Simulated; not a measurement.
# The pair Cl···H₃N, charge −1: a pair, distance and angle

Aim: map the energy of the pair Cl···H₃N, charge −1 over two coordinates, and find its wells, ridges and stiffness.

Program: an electronic-structure code. Level of theory: RKS PBE0-D4/def2-TZVPD. These are calculated values, not measurements.

### Step 1. The starting structure

5 atoms, charge -1, spin multiplicity 1.

Atoms are counted from 1 here; the program's logs count them from 0.

Bond lengths: N2–H3 1.028 Å, N2–H4 1.048 Å, N2–H5 1.028 Å. Angles: H3–N2–H4 103.3°, H3–N2–H5 104.1°, H4–N2–H5 103.3°.

Coordinates:

```
Cl    0.24749   -0.24592   -2.50405
N     0.04057   -0.17868    0.82207
H     0.50501    0.72474    0.98206
H     0.16838   -0.33679   -0.20576
H    -0.96144    0.03674    0.90569
```

This geometry comes from a loose relaxation at PBE in a small basis, which is not shown.

### Step 2. The minimum at this level

File input.yaml:

```yaml
crystal:
  periodic: [false, false, false]
  atoms:
    - { symbol: Cl, position_ang: [0.247486, -0.245917, -2.504051] }
    - { symbol: "N", position_ang: [0.040569, -0.178675, 0.822068] }
    - { symbol: H, position_ang: [0.505011, 0.724737, 0.982055] }
    - { symbol: H, position_ang: [0.168379, -0.33679, -0.205758] }
    - { symbol: H, position_ang: [-0.961445, 0.036745, 0.905686] }
total_charge: -1
basis:
  gaussian: { orbitals: def2-TZVPD }
hamiltonian:
  xc: pbe0
  dispersion: d4
output:
  forces: true
relax:
  f_tol: 0.003
  max_steps: 120
```

The run is started by

```console
$ dft run input.yaml --threads 1 --pin off --max-ram 2560MiB --backend cpu --events-out ev --progress --plain --runs-dir out
```

Output, cut to the lines that bear on the results:

```text
Warning: RAYON_NUM_THREADS=1 ignored (pool sized by the plan → 1); use --threads N
[...]
Functional definition: PBE0
[...]
640 factors; their error is unknown
[...]
mean field -14058.96535755 eV, -516.6574473809 hartree, gradient 2.3e-5 eV, S^2 0.000000; 0 other end points of the search recorded, 0 dependent functions left out
[...]
reference -14058.96539056 eV, -516.6574485940 hartree; 14, 14 occupied and 96, 96 virtual orbitals, 640 factors
relax step   1: F+E_penalty+E_count = -14059.00277751 eV  Δ(F+E_penalty+E_count) = +0.000e0 eV  max|allowed force component| = 5.015e-1 eV/Å  Δτ_max = 0.0000 Å  (25 SCF iters, accepted)
[...]
relax step   5: F+E_penalty+E_count = -14059.01365180 eV  Δ(F+E_penalty+E_count) = -8.170e-5 eV  max|allowed force component| = 1.574e-2 eV/Å  Δτ_max = 0.0101 Å  (31 SCF iters, accepted)
[...]
relax step   6: F+E_penalty+E_count = -14059.01365763 eV  Δ(F+E_penalty+E_count) = -5.823e-6 eV  max|allowed force component| = 6.047e-4 eV/Å  Δτ_max = 0.0014 Å  (30 SCF iters, accepted)
640 factors; their error is unknown
[...]
mean field -14058.97665161 eV, -516.6578624302 hartree, gradient 1.7e-5 eV, S^2 0.000000; 1 other end points of the search recorded, 0 dependent functions left out
[...]
reference -14058.97668458 eV, -516.6578636416 hartree; 14, 14 occupied and 96, 96 virtual orbitals, 640 factors
Total energy: -14059.01369059 eV, -516.6592235875 hartree
Atom 0 at     0.250559    -0.250663    -2.526951 Å, force    -0.000033     0.000069     0.000158 eV/Å
Atom 1 at     0.036099    -0.168682     0.817744 Å, force    -0.000131     0.000414     0.000605 eV/Å
Atom 2 at     0.502532     0.716751     0.989557 Å, force     0.000242    -0.000142    -0.000212 eV/Å
Atom 3 at     0.165279    -0.330610    -0.193224 Å, force    -0.000078    -0.000051    -0.000224 eV/Å
Atom 4 at    -0.954469     0.033304     0.912874 Å, force     0.000000    -0.000290    -0.000328 eV/Å
Dipole moment:    -0.177460     0.298051     0.715546 e Å
```

Wall time 7.7 s (1 thread of Intel Xeon 6975P-C (Granite Rapids), shared host); peak memory 0.17 GiB.

Step by step:

```tsv
step	energy from step 1 (eV)	largest force component (eV/Å)
1	0.0000	0.5015
2	-0.0088	0.2009
3	-0.0105	0.0389
4	-0.0108	0.0258
5	-0.0109	0.0157
6	-0.0109	0.0006
```

Bond lengths before and after, largest changes first:

```tsv
bond	before (Å)	after (Å)	change (Å)
N2–H4	1.048	1.032	-0.016
N2–H3	1.028	1.015	-0.013
N2–H5	1.028	1.015	-0.013
```

### Step 3. Reference: NH₃ by itself

File input.yaml:

```yaml
crystal:
  periodic: [false, false, false]
  atoms:
    - { symbol: "N", position_ang: [0.036099, -0.168682, 0.817744] }
    - { symbol: H, position_ang: [0.502532, 0.716751, 0.989557] }
    - { symbol: H, position_ang: [0.165279, -0.33061, -0.193224] }
    - { symbol: H, position_ang: [-0.954469, 0.033304, 0.912874] }
basis:
  gaussian: { orbitals: def2-TZVPD }
hamiltonian:
  xc: pbe0
  dispersion: d4
output:
  forces: true
```

The run is started by

```console
$ dft run input.yaml --threads 1 --pin off --max-ram 2560MiB --backend cpu --events-out ev --progress --plain --runs-dir out
```

Output, cut to the lines that bear on the results:

```text
Warning: RAYON_NUM_THREADS=1 ignored (pool sized by the plan → 1); use --threads N
[...]
[... 1 set-up line as earlier in the session ...]
[...]
332 factors; their error is unknown
[...]
mean field -1537.83904734 eV, -56.5145426051 hartree, gradient 7.8e-6 eV, S^2 0.000000; 0 other end points of the search recorded, 0 dependent functions left out
[...]
reference -1537.83906749 eV, -56.5145433455 hartree; 5, 5 occupied and 59, 59 virtual orbitals, 332 factors
Total energy: -1537.84827244 eV, -56.5148816212 hartree
Atom 0 at     0.036099    -0.168682     0.817744 Å, force     0.001885     0.094355    -0.875900 eV/Å
Atom 1 at     0.502532     0.716751     0.989557 Å, force     0.055653    -0.016069     0.110791 eV/Å
Atom 2 at     0.165279    -0.330610    -0.193224 Å, force    -0.025019    -0.020801     0.659056 eV/Å
Atom 3 at    -0.954469     0.033304     0.912874 Å, force    -0.032519    -0.057484     0.106052 eV/Å
Dipole moment:    -0.107845     0.251965    -0.196536 e Å
```

Run time: 0.27 s. Hardware: 1 thread of Intel Xeon 6975P-C (Granite Rapids), shared host; peak memory 0.1 GiB.

### Step 4. Reference: Cl− by itself

File input.yaml:

```yaml
crystal:
  periodic: [false, false, false]
  atoms:
    - { symbol: Cl, position_ang: [0.250559, -0.250663, -2.526951] }
total_charge: -1
basis:
  gaussian: { orbitals: def2-TZVPD }
hamiltonian:
  xc: pbe0
```

The run is started by

```console
$ dft run input.yaml --threads 1 --pin off --max-ram 2560MiB --backend cpu --events-out ev --progress --plain --runs-dir out
```

Output:

```text
Warning: RAYON_NUM_THREADS=1 ignored (pool sized by the plan → 1); use --threads N
Engine: dft, x86_64-unknown-linux-gnu
[... 1 set-up line as earlier in the session ...]
  parameter a = 0.25
  parameter kappa = 0.804
  parameter beta = 0.06672455060314922
  exchange = (1 - a)*pbe_x(kappa = kappa, mu = beta*pi^2/3) + a*exact_x
  correlation = pbe_c(beta = beta)
308 factors; their error is unknown
mean field evaluation 1: about -12518.1457 eV, gradient 3.2e1 eV
mean field evaluation 2: about -12518.0494 eV, gradient 3.7e1 eV
mean field evaluation 4: about -12520.7271 eV, gradient 2.8e-1 eV
mean field evaluation 8: about -12520.7570 eV, gradient 2.2e-4 eV
mean field -12520.75703939 eV, -460.1293343236 hartree, gradient 9.9e-6 eV, S^2 0.000000; 0 other end points of the search recorded, 0 dependent functions left out
reference -12520.75705855 eV, -460.1293350276 hartree; 9, 9 occupied and 37, 37 virtual orbitals, 308 factors
Total energy: -12520.75705855 eV, -460.1293350276 hartree
```

It took 0.14 s on 1 thread of Intel Xeon 6975P-C (Granite Rapids), shared host; peak memory 0.087 GiB.

### Step 5. Plan of the scan

- distance H4···Cl1: 15 values from 1.963 to 4.563 Å
- turn of Cl1 about H4: 15 values from −60.0 to 60.0 °

Nothing else is relaxed (both partners rigid). Energies count from the ion and the molecule far apart, frozen as in the relaxed pair, each in its own basis (no counterpoise correction). Points are written as (first, second).

Of the runs on the grid, 3 are shown in the steps below; the others differ only in the two coordinates.

### Step 6. The run at (3.151 Å, −25.7°)

File input.yaml:

```yaml
crystal:
  periodic: [false, false, false]
  atoms:
    - { symbol: Cl, position_ang: [-0.313201, 1.003169, -3.007631] }
    - { symbol: "N", position_ang: [0.036099, -0.168682, 0.817744] }
    - { symbol: H, position_ang: [0.502532, 0.716751, 0.989557] }
    - { symbol: H, position_ang: [0.165279, -0.33061, -0.193224] }
    - { symbol: H, position_ang: [-0.954469, 0.033304, 0.912874] }
total_charge: -1
basis:
  gaussian: { orbitals: def2-TZVPD }
hamiltonian:
  xc: pbe0
  dispersion: d4
output:
  forces: true
```

The run is started by

```console
$ dft run input.yaml --threads 1 --pin off --max-ram 2560MiB --backend cpu --events-out ev --progress --plain --runs-dir out
```

Output, cut to the lines that bear on the results:

```text
Warning: RAYON_NUM_THREADS=1 ignored (pool sized by the plan → 1); use --threads N
[...]
[... 1 set-up line as earlier in the session ...]
[...]
640 factors; their error is unknown
[...]
mean field -14058.87421643 eV, -516.6540980065 hartree, gradient 2.1e-5 eV, S^2 0.000000; 0 other end points of the search recorded, 0 dependent functions left out
[...]
reference -14058.87425077 eV, -516.6540992685 hartree; 14, 14 occupied and 96, 96 virtual orbitals, 640 factors
Total energy: -14058.90203941 eV, -516.6551204824 hartree
Atom 0 at    -0.313201     1.003169    -3.007631 Å, force     0.023127    -0.064277     0.134423 eV/Å
Atom 1 at     0.036099    -0.168682     0.817744 Å, force     0.092693    -0.147195    -0.446237 eV/Å
Atom 2 at     0.502532     0.716751     0.989557 Å, force    -0.021469    -0.012637    -0.056008 eV/Å
Atom 3 at     0.165279    -0.330610    -0.193224 Å, force    -0.122574     0.213511     0.421413 eV/Å
Atom 4 at    -0.954469     0.033304     0.912874 Å, force     0.028223     0.010598    -0.053591 eV/Å
Dipole moment:    -0.010877    -0.089388     1.009137 e Å
```

Run time: 0.94 s. Hardware: 1 thread of Intel Xeon 6975P-C (Granite Rapids), shared host; peak memory 0.16 GiB.

Energy on the map's scale: −28.6 kJ/mol.

### Step 7. Point (2.133 Å, −51.4°)

Changes to input.yaml since step 6:

```diff
@@ -3,3 +3,3 @@
   atoms:
-    - { symbol: Cl, position_ang: [-0.313201, 1.003169, -3.007631] }
+    - { symbol: Cl, position_ang: [-0.496341, 1.223589, -1.495688] }
     - { symbol: "N", position_ang: [0.036099, -0.168682, 0.817744] }
```

The run is started by

```console
$ dft run input.yaml --threads 1 --pin off --max-ram 2560MiB --backend cpu --events-out ev --progress --plain --runs-dir out
```

Output, cut to the lines that bear on the results:

```text
Warning: RAYON_NUM_THREADS=1 ignored (pool sized by the plan → 1); use --threads N
[...]
[... 1 set-up line as earlier in the session ...]
[...]
640 factors; their error is unknown
[...]
mean field -14058.50973855 eV, -516.6407036916 hartree, gradient 3.0e-5 eV, S^2 0.000000; 0 other end points of the search recorded, 0 dependent functions left out
[...]
reference -14058.50977169 eV, -516.6407049096 hartree; 14, 14 occupied and 96, 96 virtual orbitals, 640 factors
Total energy: -14058.55471235 eV, -516.6423564482 hartree
Atom 0 at    -0.496341     1.223589    -1.495688 Å, force    -0.297538     0.785206    -1.357404 eV/Å
Atom 1 at     0.036099    -0.168682     0.817744 Å, force     0.502011    -1.186047     1.048281 eV/Å
Atom 2 at     0.502532     0.716751     0.989557 Å, force    -0.174481    -0.101201    -0.228273 eV/Å
Atom 3 at     0.165279    -0.330610    -0.193224 Å, force    -0.238430     0.423801     0.745966 eV/Å
Atom 4 at    -0.954469     0.033304     0.912874 Å, force     0.208438     0.078241    -0.208571 eV/Å
Dipole moment:     0.016630    -0.080755     0.409677 e Å
```

It took 0.95 s on 1 thread of Intel Xeon 6975P-C (Granite Rapids), shared host; peak memory 0.17 GiB.

That is 4.9 kJ/mol from the zero.

### Step 8. Grid point (2.413 Å, 0.0°)

Changes to input.yaml since step 7:

```diff
@@ -3,3 +3,3 @@
   atoms:
-    - { symbol: Cl, position_ang: [-0.496341, 1.223589, -1.495688] }
+    - { symbol: Cl, position_ang: [0.253346, -0.248051, -2.603203] }
     - { symbol: "N", position_ang: [0.036099, -0.168682, 0.817744] }
```

The run is started by

```console
$ dft run input.yaml --threads 1 --pin off --max-ram 2560MiB --backend cpu --events-out ev --progress --plain --runs-dir out
```

Output, cut to the lines that bear on the results:

```text
Warning: RAYON_NUM_THREADS=1 ignored (pool sized by the plan → 1); use --threads N
[...]
[... 1 set-up line as earlier in the session ...]
[...]
640 factors; their error is unknown
[...]
mean field -14058.97512029 eV, -516.6578061550 hartree, gradient 2.4e-5 eV, S^2 0.000000; 0 other end points of the search recorded, 0 dependent functions left out
[...]
reference -14058.97515344 eV, -516.6578073732 hartree; 14, 14 occupied and 96, 96 virtual orbitals, 640 factors
Total energy: -14059.01107752 eV, -516.6591275589 hartree
Atom 0 at     0.253346    -0.248051    -2.603203 Å, force    -0.004702     0.002776     0.064752 eV/Å
Atom 1 at     0.036099    -0.168682     0.817744 Å, force     0.004496     0.001109    -0.094167 eV/Å
Atom 2 at     0.502532     0.716751     0.989557 Å, force     0.002081    -0.002151    -0.001004 eV/Å
Atom 3 at     0.165279    -0.330610    -0.193224 Å, force    -0.002350     0.001228     0.031613 eV/Å
Atom 4 at    -0.954469     0.033304     0.912874 Å, force     0.000475    -0.002962    -0.001194 eV/Å
Dipole moment:    -0.179740     0.298351     0.756225 e Å
```

Run time: 0.97 s. Hardware: 1 thread of Intel Xeon 6975P-C (Granite Rapids), shared host; peak memory 0.16 GiB.

On the map this point reads −39.1 kJ/mol.

### Step 9. Energy over the grid

225 points were computed. Energies in kJ/mol, from the ion and the molecule far apart, frozen as in the relaxed pair, each in its own basis (no counterpoise correction):

```
turn of Cl1 about H4 (°) ↓, distance H4···Cl1 (Å) →  1.963  2.027  2.133  2.264  2.413  2.578  2.757  2.948  3.151  3.363  3.586  3.818  4.058  4.307  4.563
                                               60.0   17.4    9.6    0.5   −6.4  −10.2  −11.6  −11.3  −10.1   −8.4   −6.6   −4.9   −3.5   −2.3   −1.4   −0.6
                                               51.4    2.5   −3.8  −11.0  −16.0  −18.3  −18.5  −17.2  −15.2  −12.9  −10.7   −8.6   −6.8   −5.3   −4.1   −3.2
                                               42.9   −8.8  −14.1  −20.0  −23.7  −24.9  −24.1  −22.2  −19.6  −16.8  −14.2  −11.8   −9.7   −8.0   −6.5   −5.4
                                               34.3  −17.3  −21.9  −26.8  −29.6  −30.0  −28.7  −26.2  −23.2  −20.0  −17.1  −14.5  −12.2  −10.2   −8.6   −7.3
                                               25.7  −23.3  −27.5  −31.8  −34.0  −34.0  −32.2  −29.4  −26.1  −22.7  −19.6  −16.7  −14.2  −12.2  −10.4   −8.9
                                               17.1  −26.9  −31.0  −35.1  −37.0  −36.7  −34.8  −31.8  −28.3  −24.8  −21.5  −18.5  −16.0  −13.7  −11.9  −10.3
                                                8.6  −28.4  −32.5  −36.7  −38.7  −38.5  −36.5  −33.5  −30.0  −26.4  −23.0  −20.0  −17.3  −15.0  −13.1  −11.4
                                                0.0  −27.9  −32.2  −36.7  −39.1  −39.1  −37.4  −34.5  −31.1  −27.5  −24.1  −21.1  −18.4  −16.0  −14.1  −12.4
                                               −8.6  −25.1  −30.0  −35.2  −38.3  −38.9  −37.5  −34.9  −31.6  −28.2  −24.9  −21.9  −19.2  −16.8  −14.8  −13.1
                                              −17.1  −20.0  −25.7  −32.1  −36.2  −37.6  −36.9  −34.7  −31.8  −28.6  −25.4  −22.4  −19.7  −17.4  −15.4  −13.7
                                              −25.7  −12.2  −19.1  −27.1  −32.7  −35.3  −35.5  −34.1  −31.6  −28.6  −25.6  −22.8  −20.2  −17.9  −15.9  −14.2
                                              −34.3   −0.9   −9.5  −19.8  −27.6  −32.0  −33.5  −32.9  −31.1  −28.5  −25.8  −23.1  −20.5  −18.3  −16.3  −14.6
                                              −42.9   15.0    3.9   −9.6  −20.4  −27.3  −30.6  −31.4  −30.4  −28.4  −25.9  −23.4  −20.9  −18.7  −16.8  −15.1
                                              −51.4   37.7   23.2    4.9  −10.3  −20.7  −26.7  −29.3  −29.5  −28.2  −26.2  −23.8  −21.5  −19.3  −17.3  −15.6
                                              −60.0   71.1   51.5   26.2    4.5  −11.2  −21.0  −26.3  −28.2  −28.0  −26.6  −24.5  −22.3  −20.1  −18.1  −16.3
```

On the same grid, largest force on an atom (eV/Å):

```csv
"turn of Cl1 about H4 (°) ↓, distance H4···Cl1 (Å) →",1.963,2.027,2.133,2.264,2.413,2.578,2.757,2.948,3.151,3.363,3.586,3.818,4.058,4.307,4.563
60.0,1.53,1.22,0.86,0.84,0.84,0.81,0.78,0.75,0.77,0.79,0.80,0.81,0.82,0.83,0.83
51.4,1.25,0.98,0.76,0.76,0.75,0.73,0.70,0.71,0.74,0.76,0.78,0.79,0.80,0.81,0.81
42.9,1.05,0.80,0.67,0.67,0.65,0.63,0.62,0.66,0.70,0.73,0.75,0.77,0.78,0.79,0.80
34.3,0.91,0.67,0.57,0.56,0.54,0.52,0.56,0.62,0.66,0.70,0.72,0.74,0.76,0.77,0.78
25.7,0.82,0.60,0.45,0.44,0.41,0.43,0.51,0.58,0.63,0.67,0.69,0.72,0.74,0.75,0.76
17.1,0.77,0.57,0.34,0.30,0.28,0.36,0.46,0.53,0.59,0.64,0.67,0.69,0.72,0.73,0.75
8.6,0.78,0.57,0.32,0.16,0.17,0.30,0.41,0.50,0.56,0.61,0.64,0.67,0.70,0.71,0.73
0.0,0.83,0.62,0.36,0.11,0.09,0.25,0.37,0.46,0.53,0.58,0.62,0.65,0.68,0.70,0.72
−8.6,0.93,0.72,0.45,0.20,0.16,0.23,0.34,0.43,0.50,0.56,0.60,0.63,0.66,0.68,0.70
−17.1,1.08,0.87,0.58,0.34,0.30,0.32,0.34,0.42,0.49,0.54,0.58,0.62,0.64,0.67,0.69
−25.7,1.31,1.06,0.76,0.50,0.44,0.45,0.45,0.47,0.49,0.53,0.57,0.60,0.63,0.66,0.68
−34.3,1.63,1.32,0.98,0.69,0.58,0.57,0.56,0.56,0.56,0.57,0.58,0.60,0.63,0.65,0.67
−42.9,2.09,1.68,1.27,0.94,0.70,0.68,0.66,0.64,0.63,0.63,0.63,0.63,0.63,0.65,0.67
−51.4,2.77,2.26,1.66,1.25,0.93,0.78,0.74,0.72,0.70,0.68,0.67,0.67,0.66,0.66,0.67
−60.0,3.77,3.12,2.26,1.67,1.25,0.96,0.82,0.78,0.75,0.72,0.71,0.70,0.69,0.68,0.68
```

### Step 10. Results

```
                       quantity                                                                           value
                   lowest point                                                   (2.413 Å, 0.0°), −39.1 kJ/mol
         highest computed point                                (1.963 Å, −60.0°), 110.3 kJ/mol above the lowest
largest force on an atom (eV/Å)  0.09 at (2.413 Å, 0.0°) to 3.77 at (1.963 Å, −60.0°); 0.09 at the lowest point
        time for the whole task                                                3.8 min on 1 thread, shared host
```

**Reading.** The lowest computed point is at (2.413 Å, 0.0°), −39.1 kJ/mol from the ion and the molecule far apart, frozen as in the relaxed pair, each in its own basis (no counterpoise correction). The grid is coarse, so the true minimum lies between grid points and may sit elsewhere than the lowest one. It is the only kind of minimum in the scanned range. The highest computed point, (1.963 Å, −60.0°), lies 110.3 kJ/mol above the lowest. Round the minimum the valley is somewhat tilted: raising distance H4···Cl1 shifts the best value of turn of Cl1 about H4 downwards (coupling k₁₂/√(k₁₁k₂₂) about 0.3). Without a counterpoise correction the wells come out somewhat too deep.
